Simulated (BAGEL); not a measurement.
# CBr3F (tribromofluoromethane): RI-MP2/cc-pVDZ (density fitting with cc-pvqz-jkfit)

Aim: the energy change on altering one bond length of CBr3F (tribromofluoromethane) at RI-MP2/cc-pVDZ (density fitting with cc-pvqz-jkfit), from 2 runs. 

The calculation is run with BAGEL 1.2.2.

**1. The molecule**

CBr3F: 5 atoms, total charge 0, spin state singlet. As SMILES, `FC(Br)(Br)Br`. The coordinates come from a PBE0-D4/def2-TZVP relaxation.

Bond lengths: F1–C2 1.330 Å, C2–Br3 1.932 Å, C2–Br4 1.932 Å, C2–Br5 1.932 Å. Angles: F1–C2–Br3 108.4°, F1–C2–Br4 108.4°, F1–C2–Br5 108.4°, Br3–C2–Br4 110.5°, Br3–C2–Br5 110.5°, Br4–C2–Br5 110.5°.

**2. The energy at RI-MP2/cc-pVDZ (density fitting with cc-pvqz-jkfit)**

The input, input.json:

```json
{ "bagel" : [

{
  "title" : "molecule",
  "basis" : "cc-pvdz.json",
  "df_basis" : "cc-pvqz-jkfit",
  "angstrom" : true,
  "geometry" : [
    { "atom" : "F", "xyz" : [       1.197260,      -0.778210,       0.079790 ] },
    { "atom" : "C", "xyz" : [       0.083530,      -0.054410,       0.005480 ] },
    { "atom" : "Br", "xyz" : [      -0.973230,      -0.396430,       1.586760 ] },
    { "atom" : "Br", "xyz" : [      -0.882570,      -0.582910,      -1.582330 ] },
    { "atom" : "Br", "xyz" : [       0.575000,       1.811970,      -0.089700 ] }
  ]
},

{
  "title" : "hf",
  "charge" : 0
},

{
  "title" : "mp2",
  "charge" : 0,
  "ncore" : 29
}

]}
```

The basis set cc-pVDZ is read from a file made from the Basis Set Exchange's data (not shown).

Started as:

```console
$ BAGEL_NUM_THREADS=1 BAGEL input.json > input.out
```

What it wrote:

```text
* using 1 threads per process

  ===============================================================
  ===============================================================

  *** Geometry ***

  { "atom" : "F", "xyz" : [      2.262494,     -1.470604,      0.150781 ] },
  { "atom" : "C", "xyz" : [      0.157849,     -0.102820,      0.010356 ] },
  { "atom" : "Br", "xyz" : [     -1.839138,     -0.749144,      2.998542 ] },
  { "atom" : "Br", "xyz" : [     -1.667816,     -1.101540,     -2.990170 ] },
  { "atom" : "Br", "xyz" : [      1.086593,      3.424127,     -0.169508 ] },

  Number of auxiliary basis functions:      866

  Since a DF basis is specified, we compute 2- and 3-index integrals:
    o Being stored without compression. Storage requirement is 0.082 GB

  Number of basis functions:      109
  Number of electrons      :      120

    * METHOD: MOLECULE                             1.09

  *** RHF ***

  === Nuclear Repulsion ===
   993.6752539894

      * DIIS with orbital gradients will be used.

  === RHF iteration (cc-pvdz.json) ===
      0      -7854.23952215          0.01236068           0.64
      1      -7854.30435506          0.01092180           0.85
      2      -7854.41825492          0.00099928           0.67
      3      -7854.42019279          0.00044934           0.61
      4      -7854.42054927          0.00008020           0.61
      5      -7854.42057111          0.00002902           0.65
      6      -7854.42057272          0.00000780           0.63
      7      -7854.42057287          0.00000179           0.63
      8      -7854.42057287          0.00000084           0.62
      9      -7854.42057287          0.00000037           0.62
     10      -7854.42057288          0.00000009           0.66
     11      -7854.42057288          0.00000003           0.62
     12      -7854.42057288          0.00000001           0.62
    * SCF iteration converged.

    * Permanent dipole moment:
           (    0.223383,    -0.144899,     0.015063) a.u.

    * METHOD: HF                                   9.21

  *** RHF ***

  === Nuclear Repulsion ===
   993.6752539894

      * DIIS with orbital gradients will be used.

  === RHF iteration (cc-pvdz.json) ===
      0      -7854.42057288          0.00000000           0.62
    * SCF iteration converged.

    * Permanent dipole moment:
           (    0.223384,    -0.144900,     0.015063) a.u.

  === DF-MP2 calculation ===

    * freezing 29 orbitals
    * 3-index integral transformation done
    * assembly done

      MP2 correlation energy:   -0.7167847793      0.27

      MP2 total energy:       -7855.1373576545

    * METHOD: MP2                                  1.52

  ===============================================================
```

Wall time 12 s (1 thread of Arm Neoverse V1, shared host); peak memory 0.35 GiB.

**3. The distorted shape at the same level**

The input, input.json:

```json
{ "bagel" : [

{
  "title" : "molecule",
  "basis" : "cc-pvdz.json",
  "df_basis" : "cc-pvqz-jkfit",
  "angstrom" : true,
  "geometry" : [
    { "atom" : "F", "xyz" : [    1.970116,   -0.355423,    1.349998 ] },
    { "atom" : "C", "xyz" : [    0.856386,    0.368377,    1.275688 ] },
    { "atom" : "Br", "xyz" : [   -0.200374,    0.026357,    2.856968 ] },
    { "atom" : "Br", "xyz" : [   -0.882570,   -0.582910,   -1.582330 ] },
    { "atom" : "Br", "xyz" : [    1.347856,    2.234757,    1.180508 ] }
  ]
},
{
  "title" : "hf"
},
{
  "title" : "mp2",
  "ncore" : 29
}

]}
```

The basis set cc-pVDZ is read from a file made from the Basis Set Exchange's data (not shown).

Started as:

```console
$ BAGEL_NUM_THREADS=1 BAGEL input.json > input.out
```

What it wrote:

```text
* using 1 threads per process

  ===============================================================
  ===============================================================

  *** Geometry ***

  { "atom" : "F", "xyz" : [      3.722980,     -0.671652,      2.551126 ] },
  { "atom" : "C", "xyz" : [      1.618335,      0.696132,      2.410701 ] },
  { "atom" : "Br", "xyz" : [     -0.378652,      0.049808,      5.398887 ] },
  { "atom" : "Br", "xyz" : [     -1.667816,     -1.101540,     -2.990170 ] },
  { "atom" : "Br", "xyz" : [      2.547079,      4.223079,      2.230837 ] },

  Number of auxiliary basis functions:      866

  Since a DF basis is specified, we compute 2- and 3-index integrals:
    o Being stored without compression. Storage requirement is 0.082 GB

  Number of basis functions:      109
  Number of electrons      :      120

    * METHOD: MOLECULE                             1.11

  *** RHF ***

  === Nuclear Repulsion ===
   824.1718793609

      * DIIS with orbital gradients will be used.

  === RHF iteration (cc-pvdz.json) ===
      0      -7853.98045298          0.01380771           0.63
      1      -7853.59460096          0.02049821           0.63
      2      -7854.23871423          0.00377794           0.64
      3      -7854.26778661          0.00095257           0.64
      4      -7854.27006147          0.00025204           0.64
      5      -7854.27042244          0.00012556           0.66
      6      -7854.27054879          0.00008287           0.65
      7      -7854.27062099          0.00005857           0.64
      8      -7854.27069784          0.00003511           0.65
      9      -7854.27072492          0.00002285           0.64
     10      -7854.27072808          0.00001010           0.64
     11      -7854.27072972          0.00000492           0.64
     12      -7854.27072987          0.00000210           0.64
     13      -7854.27072990          0.00000097           0.64
     14      -7854.27072990          0.00000064           0.64
     15      -7854.27072990          0.00000035           0.64
     16      -7854.27072990          0.00000023           0.64
     17      -7854.27072990          0.00000014           0.63
     18      -7854.27072990          0.00000010           0.63
     19      -7854.27072990          0.00000007           0.64
     20      -7854.27072990          0.00000005           0.64
     21      -7854.27072990          0.00000002           0.64
     22      -7854.27072990          0.00000001           0.65
     23      -7854.27072990          0.00000001           0.65
    * SCF iteration converged.

    * Permanent dipole moment:
           (   -0.883353,    -1.050454,    -2.199365) a.u.

    * METHOD: HF                                  16.18

  *** RHF ***

  === Nuclear Repulsion ===
   824.1718793609

      * DIIS with orbital gradients will be used.

  === RHF iteration (cc-pvdz.json) ===
      0      -7854.27072990          0.00000000           0.64
    * SCF iteration converged.

    * Permanent dipole moment:
           (   -0.883354,    -1.050454,    -2.199366) a.u.

  === DF-MP2 calculation ===

    * freezing 29 orbitals
    * 3-index integral transformation done
    * assembly done

      MP2 correlation energy:   -0.7537497435      0.28

      MP2 total energy:       -7855.0244796439

    * METHOD: MP2                                  1.59

  ===============================================================
```

Run time: 19 s. Hardware: 1 thread of Arm Neoverse V1, shared host; peak memory 0.35 GiB.

**4. What came out**

Level: RI-MP2/cc-pVDZ (density fitting with cc-pvqz-jkfit), 29 core orbitals frozen.

| quantity | value |
| --- | --- |
| first shape: total energy | -7855.13736 Eh |
| first shape: correlation energy (29 core orbitals frozen) | -716.8 mEh |
| distorted shape: total energy | -7855.02448 Eh |
| distorted shape: correlation energy (29 core orbitals frozen) | -753.7 mEh |
| energy change with the C2–Br4 bond stretched from 1.932 to 3.478 Å | 3.072 eV |

What this shows: One bond (distorted shape) is far stretched, which a spin-restricted single reference describes badly; perturbation theory on it can break down and give far too much correlation. With the C2–Br4 bond stretched from 1.932 to 3.478 Å the energy rises by 3.07 eV (296 kJ/mol). The first shape isn't relaxed at this level, so the change isn't measured from a minimum. A restricted reference can't describe the breaking bond well at this length.
